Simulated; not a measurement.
# quartet C2HCl2Si at 3 levels

Wanted: a comparison of 3 runs (UHF/cc-pVDZ, U-wB97X/cc-pVDZ, UB3LYP/6-31G*) of quartet C2HCl2Si. 

The results are computed with an electronic-structure code.

69 further runs of the same task are left out: 69 set aside as unsound or not needed.

## Step 1: The system as given

C2HCl2Si: 6 atoms, total charge 0, spin state quartet. As SMILES of the parent species, `C#C[Si](Cl)Cl`. The coordinates come from a PBE0-D4/def2-TZVP relaxation. That shape belongs to the parent species and isn't relaxed for this state.

Bond lengths: C1–C2 1.208 Å, C2–Si3 1.804 Å, Si3–Cl4 2.043 Å, Si3–Cl5 2.043 Å, C1–H6 1.066 Å. Angles: C1–C2–Si3 172.9°, C2–Si3–Cl4 109.7°, C2–Si3–Cl5 109.7°, Cl4–Si3–Cl5 110.2°, C2–C1–H6 179.0°.

## Step 2: A single-point energy at UHF/cc-pVDZ (run 1)

Contents of molecule.yaml:

```yaml
crystal:
  periodic: [false, false, false]
  atoms:
    - {symbol: C, position_ang: [1.324500, 0.483500, 1.111500]}
    - {symbol: C, position_ang: [0.521500, 0.095400, 0.297200]}
    - {symbol: Si, position_ang: [-0.504400, -0.583800, -1.021800]}
    - {symbol: Cl, position_ang: [-1.914000, -1.830600, -0.226100]}
    - {symbol: Cl, position_ang: [-1.406000, 0.937000, -2.046300]}
    - {symbol: H, position_ang: [2.020400, 0.834500, 1.839400]}
basis:
  gaussian:
    orbitals: cc-pVDZ
magnetization:
  spin_polarized: true
  initial_magnetization: 3
accuracy: high
hamiltonian:
  xc: hf
output: {orbitals: {seedname: orbitals}}
```

On the command line:

```bash
$ dft run molecule.yaml --threads 1 --pin off --max-ram 3480MiB --events-out events.jsonl --progress --plain --runs-dir runs
```

Output:

```text
Warning: RAYON_NUM_THREADS=1 ignored (pool sized by the plan → 1); use --threads N
Functional definition: HF
  name "HF"
  exchange = exact_x
  correlation = 0
1884 factors; integrals over basis functions are off by at most 3.9e-9 eV
mean field evaluation 1: about -34937.6739 eV, gradient 1.9e1 eV
mean field evaluation 2: about -34937.8185 eV, gradient 1.9e1 eV
mean field evaluation 4: about -34942.1910 eV, gradient 3.7e0 eV
mean field evaluation 8: about -34942.5431 eV, gradient 3.2e-1 eV
mean field evaluation 16: about -34942.5482 eV, gradient 4.8e-6 eV
mean field evaluation 32: about -34942.4805 eV, gradient 1.9e-1 eV
mean field evaluation 64: about -34942.3072 eV, gradient 3.7e-1 eV
mean field evaluation 96: about -34941.5449 eV, gradient 3.2e-3 eV
mean field evaluation 128: about -34942.2352 eV, gradient 3.6e-1 eV
mean field evaluation 160: about -34936.3251 eV, gradient 1.5e1 eV
mean field evaluation 192: about -34942.5472 eV, gradient 9.1e-2 eV
mean field evaluation 224: about -34942.4287 eV, gradient 4.2e0 eV
mean field -34942.54815922 eV, -1284.1149599416 hartree, gradient 2.4e-8 eV, S^2 3.788277; 4 other end points of the search recorded, 0 dependent functions left out
reference -34942.54815922 eV, -1284.1149599416 hartree; 32, 29 occupied and 55, 58 virtual orbitals, 1884 factors
Total energy: -34942.54815922 eV, -1284.1149599416 hartree
```

It took 20 s on 1 thread of Arm Neoverse V2, shared host; peak memory 0.5 GiB.

## Step 3: The energy at U-wB97X/cc-pVDZ (run 2)

Contents of in.yaml:

```yaml
crystal:
  periodic: [false, false, false]
  atoms:
    - symbol: C
      position_ang: [1.324500, 0.483500, 1.111500]
    - symbol: C
      position_ang: [0.521500, 0.095400, 0.297200]
    - symbol: Si
      position_ang: [-0.504400, -0.583800, -1.021800]
    - symbol: Cl
      position_ang: [-1.914000, -1.830600, -0.226100]
    - symbol: Cl
      position_ang: [-1.406000, 0.937000, -2.046300]
    - symbol: H
      position_ang: [2.020400, 0.834500, 1.839400]
basis:
  gaussian: {orbitals: cc-pVDZ}
magnetization: {spin_polarized: true, initial_magnetization: 3}
hamiltonian: {xc: {name: wB97X}}
accuracy: high
output: {orbitals: {seedname: orbitals}}
```

On the command line:

```bash
$ dft run in.yaml --threads 1 --pin off --max-ram 3480MiB --events-out events.jsonl --progress --plain --runs-dir runs
```

Output, shortened:

```text
Warning: RAYON_NUM_THREADS=1 ignored (pool sized by the plan → 1); use --threads N
Functional definition: wB97X
  name "wB97X"
[...]
      + exact_x_lr(omega)
[...]
      + integral(e_c_pw_opposite_spin*poly(b97_u_opposite, 1, cos1, cos2, cos3, cos4))
1884 factors; integrals over basis functions are off by at most 3.9e-9 eV
382 factors; integrals over basis functions are off by at most 2.0e-9 eV
[...]
mean field -35006.86117293 eV, -1286.4784196023 hartree, gradient 9.6e-8 eV, S^2 3.760002; 4 other end points of the search recorded, 0 dependent functions left out
reference -35006.86117064 eV, -1286.4784195182 hartree; 32, 29 occupied and 55, 58 virtual orbitals, 1884 factors
Total energy: -35006.86117064 eV, -1286.4784195182 hartree
```

Wall time 2.6 min (1 thread of Arm Neoverse V2, shared host); peak memory 0.93 GiB.

## Step 4: A single-point energy at UB3LYP/6-31G(d) (Cartesian functions) (run 3)

Contents of job.yaml:

```yaml
crystal:
  periodic: [false, false, false]
  atoms:
    - symbol: C
      position_ang: [1.324500, 0.483500, 1.111500]
    - symbol: C
      position_ang: [0.521500, 0.095400, 0.297200]
    - symbol: Si
      position_ang: [-0.504400, -0.583800, -1.021800]
    - symbol: Cl
      position_ang: [-1.914000, -1.830600, -0.226100]
    - symbol: Cl
      position_ang: [-1.406000, 0.937000, -2.046300]
    - symbol: H
      position_ang: [2.020400, 0.834500, 1.839400]
basis:
  gaussian:
    orbitals: "6-31G*"
magnetization:
  spin_polarized: true
  initial_magnetization: 3
output: {orbitals: {seedname: orbitals}}
accuracy: high
hamiltonian:
  xc: {name: B3LYP}
```

On the command line:

```bash
$ dft run job.yaml --threads 1 --pin off --max-ram 3480MiB --events-out events.jsonl --progress --plain --runs-dir runs
```

Output:

```text
Warning: RAYON_NUM_THREADS=1 ignored (pool sized by the plan → 1); use --threads N
Functional definition: B3LYP
  name "B3LYP"
  parameter a0 = 0.2
  parameter ax = 0.72
  parameter ac = 0.81
  exchange = (1 - a0 - ax)*slater_x + ax*b88_x + a0*exact_x
  correlation = (1 - ac)*vwn_rpa_c + ac*lyp_c
1792 factors; integrals over basis functions are off by at most 4.2e-9 eV
mean field evaluation 1: about -34992.8510 eV, gradient 4.4e1 eV
mean field evaluation 2: about -34873.2047 eV, gradient 1.1e2 eV
mean field evaluation 4: about -35006.4889 eV, gradient 1.2e1 eV
mean field evaluation 8: about -35007.4842 eV, gradient 5.5e-1 eV
mean field evaluation 16: about -35007.4867 eV, gradient 4.9e-4 eV
mean field evaluation 32: about -35007.4867 eV, gradient 1.5e-6 eV
mean field -35007.48670575 eV, -1286.5014075097 hartree, gradient 5.1e-8 eV, S^2 3.757235; 4 other end points of the search recorded, 0 dependent functions left out
reference -35007.48674441 eV, -1286.5014089303 hartree; 32, 29 occupied and 57, 60 virtual orbitals, 1792 factors
Total energy: -35007.48674441 eV, -1286.5014089303 hartree
```

Run time: 33 s. Hardware: 1 thread of Arm Neoverse V2, shared host; peak memory 0.49 GiB.

## Step 5: The series

| run | level | Cartesian functions | energy (Eh) | HOMO energy (eV) | LUMO energy (eV) | ⟨S²⟩ | wall time |
| --- | --- | --- | --- | --- | --- | --- | --- |
| 1 | UHF/cc-pVDZ | no | -1284.114960 | -6.84 | -0.21 | 3.788 | 20 s |
| 2 | U-wB97X/cc-pVDZ | no | -1286.478420 | -6.05 | -3.44 | 3.760 | 2.6 min |
| 3 | UB3LYP/6-31G* (Cartesian functions) | yes | -1286.501409 | -3.55 | – | 3.757 | 33 s |

## Step 6: Summary of results

| quantity | value |
| --- | --- |
| run 3: total energy | -1286.50141 Eh |
| run 3: HOMO energy (highest over α and β) | -3.55 eV |
| run 3: ⟨S²⟩ | 3.757 |

In words: Totals of different functionals can't be ranked against each other. All runs together took 3.4 min, the longest 2.6 min.
